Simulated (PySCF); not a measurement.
# C₃H₉AlO: core binding energies at several levels of theory, part 2 of 4

PySCF 2.14.0. Atoms count from 0. Earlier steps stand in the parts before.

## Step 5: X-ray photoelectron lines: PBE0, X2C

What the job is given:

```
{"job": {"kind": "xps", "xc": "PBE0"}, "charge": 0, "multiplicity": 1}
C     -2.685076     0.268627    -0.079156
C     -1.340834    -0.129347    -0.689287
Al     0.233997     0.150957     0.435112
O      1.745190    -0.295841    -0.210047
C      3.078719    -0.279475     0.169535
H     -3.527233     0.080191    -0.765393
H     -2.896743    -0.285744     0.849548
H     -2.718603     1.339294     0.180912
H     -1.347714    -1.195992    -0.981737
H     -1.169788     0.411825    -1.638467
H      0.202323     0.760871     1.907391
H      3.497413    -1.302265     0.178466
H      3.683036     0.311166    -0.542289
H      3.238256     0.150364     1.177819
```

With the program's defaults for keys left out, this is: delta-SCF UKS PBE0, pcX-2 on the ionised atom, pcseg-1 elsewhere, spin-free X2C.

What it wrote:

```text
ground state, core basis on atom 0 (C), 150 functions
  cycle   1  E = -437.42690829  |g| = 7.21e-01
  cycle   2  E = -437.19584093  |g| = 1.28e+00
  cycle   3  E = -437.53332992  |g| = 1.30e-01
  cycle   4  E = -437.53653871  |g| = 5.71e-02
  cycle   5  E = -437.53737303  |g| = 5.57e-03
  cycle   6  E = -437.53738018  |g| = 1.83e-03
  cycle   7  E = -437.53738046  |g| = 3.88e-04
  E(ground) = -437.53711497 Eh
hole in C 1s of atom 0
  cycle   1  E = -426.32570354  |g| = 1.51e+00
  cycle   2  E = -426.02934632  |g| = 1.55e+00
  cycle   3  E = -426.85241397  |g| = 2.37e-01
  cycle   4  E = -426.87379405  |g| = 5.57e-02
  cycle   5  E = -426.87469144  |g| = 3.21e-02
  cycle   6  E = -426.87509069  |g| = 4.83e-03
  cycle   7  E = -426.87510432  |g| = 2.54e-03
  cycle   8  E = -426.87511003  |g| = 8.64e-04
  cycle   9  E = -426.87511115  |g| = 1.80e-04
  E(ion) = -426.87484682 Eh   <S^2> = 0.7632   hole on atom = 1.000   binding energy = 290.135 eV
ground state, core basis on atom 1 (C), 150 functions
  cycle   1  E = -437.53930599  |g| = 5.81e-02
  cycle   2  E = -437.53930110  |g| = 1.37e-02
  cycle   3  E = -437.53929622  |g| = 1.44e-02
  cycle   4  E = -437.53934676  |g| = 1.16e-03
  cycle   5  E = -437.53934560  |g| = 2.77e-04
  E(ground) = -437.53910056 Eh
hole in C 1s of atom 1
  cycle   1  E = -426.33966805  |g| = 1.52e+00
  cycle   2  E = -425.96078898  |g| = 1.62e+00
  cycle   3  E = -426.88260504  |g| = 2.46e-01
  cycle   4  E = -426.90502733  |g| = 8.17e-02
  cycle   5  E = -426.90722193  |g| = 3.72e-02
  cycle   6  E = -426.90775669  |g| = 5.47e-03
  cycle   7  E = -426.90777322  |g| = 2.31e-03
  cycle   8  E = -426.90777821  |g| = 7.88e-04
  cycle   9  E = -426.90777953  |g| = 2.06e-04
  E(ion) = -426.90747875 Eh   <S^2> = 0.7634   hole on atom = 1.000   binding energy = 289.301 eV
ground state, core basis on atom 2 (Al), 161 functions
  cycle   1  E = -437.58594451  |g| = 1.78e-01
  cycle   2  E = -437.58599917  |g| = 2.97e-02
  cycle   3  E = -437.58598300  |g| = 2.72e-02
  cycle   4  E = -437.58614537  |g| = 4.98e-03
  cycle   5  E = -437.58615031  |g| = 9.49e-04
  cycle   6  E = -437.58615013  |g| = 9.11e-05
  E(ground) = -437.58585346 Eh
hole in Al 1s of atom 2
  cycle   1  E = -379.07104730  |g| = 4.02e+00
  cycle   2  E = -379.45640262  |g| = 1.83e+00
  cycle   3  E = -379.87802460  |g| = 6.68e-01
  cycle   4  E = -380.01846160  |g| = 4.02e-01
  cycle   5  E = -380.07927632  |g| = 8.86e-02
  cycle   6  E = -380.08282599  |g| = 2.13e-02
  cycle   7  E = -380.08304068  |g| = 6.17e-03
  cycle   8  E = -380.08306156  |g| = 1.33e-03
  cycle   9  E = -380.08306224  |g| = 4.40e-04
  E(ion) = -380.08278014 Eh   <S^2> = 0.7520   hole on atom = 1.000   binding energy = 1564.738 eV
hole in Al 2p of atom 2
  cycle   1  E = -434.36841557  |g| = 1.07e+00
  cycle   2  E = -434.42883453  |g| = 7.96e-01
  cycle   3  E = -434.60080342  |g| = 2.93e-01
  cycle   4  E = -434.63533706  |g| = 9.30e-02
  cycle   5  E = -434.63827169  |g| = 2.93e-02
  cycle   6  E = -434.63869229  |g| = 7.01e-03
  cycle   7  E = -434.63871931  |g| = 1.38e-03
  cycle   8  E = -434.63872035  |g| = 6.73e-04
  cycle   9  E = -434.63872083  |g| = 2.73e-04
  E(ion) = -434.63843317 Eh   <S^2> = 0.7545   hole on atom = 1.003   binding energy = 80.203 eV
  2p3/2 = 79.913 eV   2p1/2 = 80.368 eV
ground state, core basis on atom 3 (O), 150 functions
  cycle   1  E = -437.56989337  |g| = 9.01e-02
  cycle   2  E = -437.56980589  |g| = 3.26e-02
  cycle   3  E = -437.56968680  |g| = 4.23e-02
  cycle   4  E = -437.56999630  |g| = 1.62e-03
  cycle   5  E = -437.56999713  |g| = 3.30e-04
  E(ground) = -437.56955611 Eh
hole in O 1s of atom 3
  cycle   1  E = -417.02157546  |g| = 2.24e+00
  cycle   2  E = -416.81994617  |g| = 2.05e+00
  cycle   3  E = -417.82830864  |g| = 2.76e-01
  cycle   4  E = -417.84765446  |g| = 7.40e-02
  cycle   5  E = -417.85000376  |g| = 2.58e-02
  cycle   6  E = -417.85034071  |g| = 3.88e-03
  cycle   7  E = -417.85034770  |g| = 1.66e-03
  cycle   8  E = -417.85034900  |g| = 3.78e-04
  E(ion) = -417.85005085 Eh   <S^2> = 0.7580   hole on atom = 1.000   binding energy = 536.595 eV
ground state, core basis on atom 4 (C), 150 functions
  cycle   1  E = -437.53835853  |g| = 8.13e-02
  cycle   2  E = -437.53733868  |g| = 9.47e-02
  cycle   3  E = -437.53888113  |g| = 2.16e-02
  cycle   4  E = -437.53896568  |g| = 4.55e-03
  cycle   5  E = -437.53897027  |g| = 3.58e-04
  E(ground) = -437.53844349 Eh
hole in C 1s of atom 4
  cycle   1  E = -426.28211035  |g| = 1.50e+00
  cycle   2  E = -424.89481804  |g| = 2.11e+00
  cycle   3  E = -426.67337651  |g| = 5.58e-01
  cycle   4  E = -426.78063446  |g| = 3.33e-01
  cycle   5  E = -426.82157131  |g| = 6.87e-02
  cycle   6  E = -426.82316202  |g| = 2.50e-02
  cycle   7  E = -426.82344037  |g| = 5.98e-03
  cycle   8  E = -426.82346593  |g| = 1.64e-03
  cycle   9  E = -426.82346942  |g| = 6.71e-04
  cycle  10  E = -426.82346969  |g| = 2.07e-04
  E(ion) = -426.82298856 Eh   <S^2> = 0.7643   hole on atom = 1.000   binding energy = 291.582 eV
```

Wall time 44 s (1 thread of Arm Neoverse V1, shared host); peak memory 0.67 GiB.

Binding energies by hole, beside the orbital energy of the ground state; the difference holds orbital relaxation and, for a density functional, its self-interaction error:

| hole | stands for | environment | ΔSCF (eV; 2p as the shell's mean) | −ε (eV) | ⟨S²⟩ |
| --- | --- | --- | --- | --- | --- |
| C1s on C0 | C0 | methyl carbon | 290.14 | 278.1 | 0.763 |
| C1s on C1 | C1 | sp3 CH2 bonded to Al | 289.30 | 277.8 | 0.763 |
| Al1s on Al2 | Al2 | aluminium bonded to C, O, H | 1564.74 | 1530.3 | 0.752 |
| Al2p on Al2 | Al2 | aluminium bonded to C, O, H | 80.06 | 73.2 | 0.754 |
| O1s on O3 | O3 | oxygen bonded to C, Al | 536.60 | 522.3 | 0.758 |
| C1s on C4 | C4 | methyl carbon bonded to O | 291.58 | 279.3 | 0.764 |

With the spin-orbit splitting: Al2 2p3/2 79.91, 2p1/2 80.37 eV. The table gives each 2p level as the mean over the whole 2p shell (two parts 2p3/2, one part 2p1/2), which differs a little from the single hole in the log.

## Step 6: X-ray photoelectron lines: PBE, X2C

Same as in step 5 but for these lines:

```diff
@@ -1,2 +1,2 @@
-{"job": {"kind": "xps", "xc": "PBE0"}, "charge": 0, "multiplicity": 1}
+{"job": {"kind": "xps", "xc": "PBE"}, "charge": 0, "multiplicity": 1}
 C     -2.685076     0.268627    -0.079156
```

With the program's defaults for keys left out, this is: delta-SCF UKS PBE, pcX-2 on the ionised atom, pcseg-1 elsewhere, spin-free X2C.

What it wrote:

```text
ground state, core basis on atom 0 (C), 150 functions
  cycle   1  E = -437.31213132  |g| = 8.93e-01
  cycle   2  E = -436.13713671  |g| = 2.36e+00
  cycle   3  E = -437.45569225  |g| = 3.83e-01
  cycle   4  E = -437.48852964  |g| = 1.53e-01
  cycle   5  E = -437.49423949  |g| = 2.90e-02
  cycle   6  E = -437.49450966  |g| = 1.12e-02
  cycle   7  E = -437.49453948  |g| = 3.12e-03
  cycle   8  E = -437.49454249  |g| = 5.40e-04
  cycle   9  E = -437.49454081  |g| = 1.14e-04
  E(ground) = -437.49416693 Eh
hole in C 1s of atom 0
  cycle   1  E = -426.29438700  |g| = 1.52e+00
  cycle   2  E = -419.81890286  |g| = 3.30e+00
  cycle   3  E = -426.36603126  |g| = 1.01e+00
  cycle   4  E = -426.66643690  |g| = 6.73e-01
  cycle   5  E = -426.83540554  |g| = 1.43e-01
  cycle   6  E = -426.84423151  |g| = 5.38e-02
  cycle   7  E = -426.84545354  |g| = 1.65e-02
  cycle   8  E = -426.84560064  |g| = 2.29e-03
  cycle   9  E = -426.84560410  |g| = 6.88e-04
  cycle  10  E = -426.84560378  |g| = 4.02e-04
  E(ion) = -426.84524042 Eh   <S^2> = 0.7607   hole on atom = 1.000   binding energy = 289.772 eV
ground state, core basis on atom 1 (C), 150 functions
  cycle   1  E = -437.49605028  |g| = 7.21e-02
  cycle   2  E = -437.49597657  |g| = 2.19e-02
  cycle   3  E = -437.49582843  |g| = 3.25e-02
  cycle   4  E = -437.49609465  |g| = 3.61e-03
  cycle   5  E = -437.49609681  |g| = 9.64e-04
  cycle   6  E = -437.49609717  |g| = 1.48e-04
  E(ground) = -437.49574308 Eh
hole in C 1s of atom 1
  cycle   1  E = -426.30704308  |g| = 1.53e+00
  cycle   2  E = -425.21449030  |g| = 2.09e+00
  cycle   3  E = -426.80625264  |g| = 4.01e-01
  cycle   4  E = -426.78181615  |g| = 4.76e-01
  cycle   5  E = -426.87341575  |g| = 9.00e-02
  cycle   6  E = -426.87694704  |g| = 1.74e-02
  cycle   7  E = -426.87707740  |g| = 6.74e-03
  cycle   8  E = -426.87710171  |g| = 1.22e-03
  cycle   9  E = -426.87710252  |g| = 3.36e-04
  E(ion) = -426.87669631 Eh   <S^2> = 0.7609   hole on atom = 1.000   binding energy = 288.959 eV
ground state, core basis on atom 2 (Al), 161 functions
  cycle   1  E = -437.54298765  |g| = 2.28e-01
  cycle   2  E = -437.54296060  |g| = 4.51e-02
  cycle   3  E = -437.54277494  |g| = 4.69e-02
  cycle   4  E = -437.54321617  |g| = 1.33e-02
  cycle   5  E = -437.54325685  |g| = 2.48e-03
  cycle   6  E = -437.54325816  |g| = 5.10e-04
  cycle   7  E = -437.54325967  |g| = 1.63e-04
  E(ground) = -437.54284658 Eh
hole in Al 1s of atom 2
  cycle   1  E = -379.05554081  |g| = 4.04e+00
  cycle   2  E = -378.39104185  |g| = 2.46e+00
  cycle   3  E = -379.35865197  |g| = 1.14e+00
  cycle   4  E = -379.92027180  |g| = 6.31e-01
  cycle   5  E = -380.03936409  |g| = 2.87e-01
  cycle   6  E = -380.07510724  |g| = 8.75e-02
  cycle   7  E = -380.07831385  |g| = 2.74e-02
  cycle   8  E = -380.07869939  |g| = 8.65e-03
  cycle   9  E = -380.07873698  |g| = 2.66e-03
  cycle  10  E = -380.07874052  |g| = 3.88e-04
  E(ion) = -380.07834711 Eh   <S^2> = 0.7517   hole on atom = 1.000   binding energy = 1563.689 eV
hole in Al 2p of atom 2
  cycle   1  E = -434.33092536  |g| = 1.08e+00
  cycle   2  E = -433.84052444  |g| = 1.30e+00
  cycle   3  E = -434.43178756  |g| = 5.91e-01
  cycle   4  E = -434.58990885  |g| = 1.98e-01
  cycle   5  E = -434.60270741  |g| = 8.29e-02
  cycle   6  E = -434.60574843  |g| = 3.51e-02
  cycle   7  E = -434.60636153  |g| = 8.34e-03
  cycle   8  E = -434.60639456  |g| = 2.98e-03
  cycle   9  E = -434.60639868  |g| = 1.01e-03
  cycle  10  E = -434.60640023  |g| = 1.33e-04
  E(ion) = -434.60599766 Eh   <S^2> = 0.7540   hole on atom = 1.003   binding energy = 79.916 eV
  2p3/2 = 79.597 eV   2p1/2 = 80.072 eV
ground state, core basis on atom 3 (O), 150 functions
  cycle   1  E = -437.52614511  |g| = 1.13e-01
  cycle   2  E = -437.52570287  |g| = 5.68e-02
  cycle   3  E = -437.52483349  |g| = 9.03e-02
  cycle   4  E = -437.52630281  |g| = 4.93e-03
  cycle   5  E = -437.52631082  |g| = 1.11e-03
  cycle   6  E = -437.52631214  |g| = 3.35e-04
  E(ground) = -437.52569078 Eh
hole in O 1s of atom 3
  cycle   1  E = -416.98292137  |g| = 2.26e+00
  cycle   2  E = -415.06291070  |g| = 2.81e+00
  cycle   3  E = -417.52760001  |g| = 7.39e-01
  cycle   4  E = -417.71345376  |g| = 4.42e-01
  cycle   5  E = -417.80635759  |g| = 1.31e-01
  cycle   6  E = -417.81339082  |g| = 5.13e-02
  cycle   7  E = -417.81474988  |g| = 6.09e-03
  cycle   8  E = -417.81476439  |g| = 2.08e-03
  cycle   9  E = -417.81476680  |g| = 8.45e-04
  cycle  10  E = -417.81476717  |g| = 1.21e-04
  E(ion) = -417.81433044 Eh   <S^2> = 0.7565   hole on atom = 1.000   binding energy = 536.373 eV
ground state, core basis on atom 4 (C), 150 functions
  cycle   1  E = -437.49540114  |g| = 9.44e-02
  cycle   2  E = -437.49246273  |g| = 1.40e-01
  cycle   3  E = -437.49575593  |g| = 4.23e-02
  cycle   4  E = -437.49606629  |g| = 1.29e-02
  cycle   5  E = -437.49610774  |g| = 1.01e-03
  cycle   6  E = -437.49610782  |g| = 2.59e-04
  E(ground) = -437.49539024 Eh
hole in C 1s of atom 4
  cycle   1  E = -426.25172198  |g| = 1.51e+00
  cycle   2  E = -423.34864177  |g| = 2.60e+00
  cycle   3  E = -426.15619586  |g| = 1.16e+00
  cycle   4  E = -426.69140914  |g| = 5.28e-01
  cycle   5  E = -426.78331176  |g| = 1.71e-01
  cycle   6  E = -426.79127375  |g| = 9.04e-02
  cycle   7  E = -426.79557191  |g| = 1.20e-02
  cycle   8  E = -426.79565834  |g| = 3.05e-03
  cycle   9  E = -426.79566291  |g| = 1.01e-03
  cycle  10  E = -426.79566279  |g| = 3.93e-04
  E(ion) = -426.79499761 Eh   <S^2> = 0.7617   hole on atom = 1.000   binding energy = 291.173 eV
```

Wall time 24 s (1 thread of Arm Neoverse V1, shared host); peak memory 0.55 GiB.

Binding energies by hole, beside the orbital energy of the ground state; the difference holds orbital relaxation and, for a density functional, its self-interaction error:

| hole | stands for | environment | ΔSCF (eV; 2p as the shell's mean) | −ε (eV) | ⟨S²⟩ |
| --- | --- | --- | --- | --- | --- |
| C1s on C0 | C0 | methyl carbon | 289.77 | 268.9 | 0.761 |
| C1s on C1 | C1 | sp3 CH2 bonded to Al | 288.96 | 268.6 | 0.761 |
| Al1s on Al2 | Al2 | aluminium bonded to C, O, H | 1563.69 | 1509.0 | 0.752 |
| Al2p on Al2 | Al2 | aluminium bonded to C, O, H | 79.76 | 68.3 | 0.754 |
| O1s on O3 | O3 | oxygen bonded to C, Al | 536.37 | 510.0 | 0.756 |
| C1s on C4 | C4 | methyl carbon bonded to O | 291.17 | 270.1 | 0.762 |

With the spin-orbit splitting: Al2 2p3/2 79.60, 2p1/2 80.07 eV. The table gives each 2p level as the mean over the whole 2p shell (two parts 2p3/2, one part 2p1/2), which differs a little from the single hole in the log.

## Step 7: Core holes by ΔSCF: HF, X2C

Same as in step 6 but for these lines:

```diff
@@ -1,2 +1,2 @@
-{"job": {"kind": "xps", "xc": "PBE"}, "charge": 0, "multiplicity": 1}
+{"job": {"kind": "xps", "xc": "HF"}, "charge": 0, "multiplicity": 1}
 C     -2.685076     0.268627    -0.079156
```

Level: delta-SCF UKS HF, pcX-2 on the ionised atom, pcseg-1 elsewhere, spin-free X2C.

What it wrote:

```text
ground state, core basis on atom 0 (C), 150 functions
  cycle   1  E = -436.01178141  |g| = 5.84e-01
  cycle   2  E = -436.07701920  |g| = 3.57e-01
  cycle   3  E = -436.10101100  |g| = 6.33e-02
  cycle   4  E = -436.10235207  |g| = 1.16e-02
  cycle   5  E = -436.10239831  |g| = 2.72e-03
  cycle   6  E = -436.10240225  |g| = 5.77e-04
  cycle   7  E = -436.10240250  |g| = 1.61e-04
  E(ground) = -436.10240250 Eh
hole in C 1s of atom 0
  cycle   1  E = -424.87925532  |g| = 1.49e+00
  cycle   2  E = -425.23878996  |g| = 7.52e-01
  cycle   3  E = -425.42352083  |g| = 1.01e-01
  cycle   4  E = -425.42790268  |g| = 2.14e-02
  cycle   5  E = -425.42853231  |g| = 1.38e-02
  cycle   6  E = -425.42890493  |g| = 7.76e-03
  cycle   7  E = -425.42903818  |g| = 2.68e-03
  cycle   8  E = -425.42905154  |g| = 9.43e-04
  cycle   9  E = -425.42905274  |g| = 2.73e-04
  E(ion) = -425.42905274 Eh   <S^2> = 0.7878   hole on atom = 1.000   binding energy = 290.437 eV
ground state, core basis on atom 1 (C), 150 functions
  cycle   1  E = -436.10533863  |g| = 2.62e-02
  cycle   2  E = -436.10541604  |g| = 3.82e-03
  cycle   3  E = -436.10541993  |g| = 1.47e-03
  cycle   4  E = -436.10542053  |g| = 2.75e-04
  E(ground) = -436.10542053 Eh
hole in C 1s of atom 1
  cycle   1  E = -424.90240835  |g| = 1.50e+00
  cycle   2  E = -425.25394921  |g| = 7.94e-01
  cycle   3  E = -425.46284002  |g| = 1.03e-01
  cycle   4  E = -425.46744897  |g| = 2.11e-02
  cycle   5  E = -425.46802239  |g| = 1.37e-02
  cycle   6  E = -425.46832978  |g| = 8.03e-03
  cycle   7  E = -425.46846943  |g| = 2.81e-03
  cycle   8  E = -425.46848577  |g| = 9.86e-04
  cycle   9  E = -425.46848735  |g| = 3.52e-04
  E(ion) = -425.46848735 Eh   <S^2> = 0.7861   hole on atom = 1.000   binding energy = 289.446 eV
ground state, core basis on atom 2 (Al), 161 functions
  cycle   1  E = -436.15313424  |g| = 6.64e-02
  cycle   2  E = -436.15340934  |g| = 8.57e-03
  cycle   3  E = -436.15342513  |g| = 3.53e-03
  cycle   4  E = -436.15342853  |g| = 6.79e-04
  cycle   5  E = -436.15342875  |g| = 2.07e-04
  E(ground) = -436.15342875 Eh
hole in Al 1s of atom 2
  cycle   1  E = -377.57705405  |g| = 3.96e+00
  cycle   2  E = -378.48018127  |g| = 9.48e-01
  cycle   3  E = -378.55560843  |g| = 8.37e-02
  cycle   4  E = -378.55730291  |g| = 4.17e-02
  cycle   5  E = -378.55798915  |g| = 7.67e-03
  cycle   6  E = -378.55803990  |g| = 2.87e-03
  cycle   7  E = -378.55805068  |g| = 1.34e-03
  cycle   8  E = -378.55805472  |g| = 6.78e-04
  cycle   9  E = -378.55805605  |g| = 3.50e-04
  E(ion) = -378.55805605 Eh   <S^2> = 0.7539   hole on atom = 1.000   binding energy = 1567.250 eV
hole in Al 2p of atom 2
  cycle   1  E = -432.96714101  |g| = 1.06e+00
  cycle   2  E = -433.21039893  |g| = 3.20e-01
  cycle   3  E = -433.22575121  |g| = 3.85e-02
  cycle   4  E = -433.22642659  |g| = 2.22e-02
  cycle   5  E = -433.22667008  |g| = 5.79e-03
  cycle   6  E = -433.22671913  |g| = 2.89e-03
  cycle   7  E = -433.22673478  |g| = 1.70e-03
  cycle   8  E = -433.22674374  |g| = 8.85e-04
  cycle   9  E = -433.22674649  |g| = 3.50e-04
  E(ion) = -433.22674649 Eh   <S^2> = 0.7556   hole on atom = 1.003   binding energy = 79.639 eV
  2p3/2 = 79.455 eV   2p1/2 = 79.858 eV
ground state, core basis on atom 3 (O), 150 functions
  cycle   1  E = -436.13764814  |g| = 3.59e-02
  cycle   2  E = -436.13775429  |g| = 7.28e-03
  cycle   3  E = -436.13776092  |g| = 4.42e-03
  cycle   4  E = -436.13776418  |g| = 4.00e-04
  E(ground) = -436.13776418 Eh
hole in O 1s of atom 3
  cycle   1  E = -415.60021990  |g| = 2.21e+00
  cycle   2  E = -416.13106438  |g| = 1.17e+00
  cycle   3  E = -416.41872935  |g| = 1.00e-01
  cycle   4  E = -416.42167016  |g| = 2.07e-02
  cycle   5  E = -416.42201701  |g| = 1.07e-02
  cycle   6  E = -416.42213817  |g| = 3.76e-03
  cycle   7  E = -416.42215525  |g| = 1.13e-03
  cycle   8  E = -416.42215656  |g| = 4.25e-04
  E(ion) = -416.42215656 Eh   <S^2> = 0.7684   hole on atom = 1.000   binding energy = 536.489 eV
ground state, core basis on atom 4 (C), 150 functions
  cycle   1  E = -436.10311377  |g| = 4.50e-02
  cycle   2  E = -436.10330678  |g| = 2.80e-02
  cycle   3  E = -436.10344221  |g| = 2.89e-03
  cycle   4  E = -436.10344452  |g| = 5.84e-04
  cycle   5  E = -436.10344468  |g| = 2.42e-04
  E(ground) = -436.10344468 Eh
hole in C 1s of atom 4
  cycle   1  E = -424.82956839  |g| = 1.48e+00
  cycle   2  E = -425.18579887  |g| = 7.50e-01
  cycle   3  E = -425.36253382  |g| = 1.17e-01
  cycle   4  E = -425.36787670  |g| = 3.62e-02
  cycle   5  E = -425.36865169  |g| = 1.83e-02
  cycle   6  E = -425.36922561  |g| = 1.07e-02
  cycle   7  E = -425.36955460  |g| = 3.38e-03
  cycle   8  E = -425.36958363  |g| = 1.14e-03
  cycle   9  E = -425.36958554  |g| = 5.01e-04
  cycle  10  E = -425.36958595  |g| = 2.33e-04
  E(ion) = -425.36958595 Eh   <S^2> = 0.7932   hole on atom = 1.000   binding energy = 292.083 eV
```

It took 27 s on 1 thread of Arm Neoverse V1, shared host; peak memory 0.59 GiB.

The holes in one table. −ε is the ground-state orbital energy:

| hole | stands for | environment | ΔSCF (eV; 2p as the shell's mean) | −ε (eV) | ⟨S²⟩ |
| --- | --- | --- | --- | --- | --- |
| C1s on C0 | C0 | methyl carbon | 290.44 | 305.4 | 0.788 |
| C1s on C1 | C1 | sp3 CH2 bonded to Al | 289.45 | 304.8 | 0.786 |
| Al1s on Al2 | Al2 | aluminium bonded to C, O, H | 1567.25 | 1593.9 | 0.754 |
| Al2p on Al2 | Al2 | aluminium bonded to C, O, H | 79.59 | 86.7 | 0.756 |
| O1s on O3 | O3 | oxygen bonded to C, Al | 536.49 | 558.8 | 0.768 |
| C1s on C4 | C4 | methyl carbon bonded to O | 292.08 | 306.8 | 0.793 |

With the spin-orbit splitting: Al2 2p3/2 79.46, 2p1/2 79.86 eV. The table gives each 2p level as the mean over the whole 2p shell (two parts 2p3/2, one part 2p1/2), which differs a little from the single hole in the log.

(Continued in part 3 of 4.)
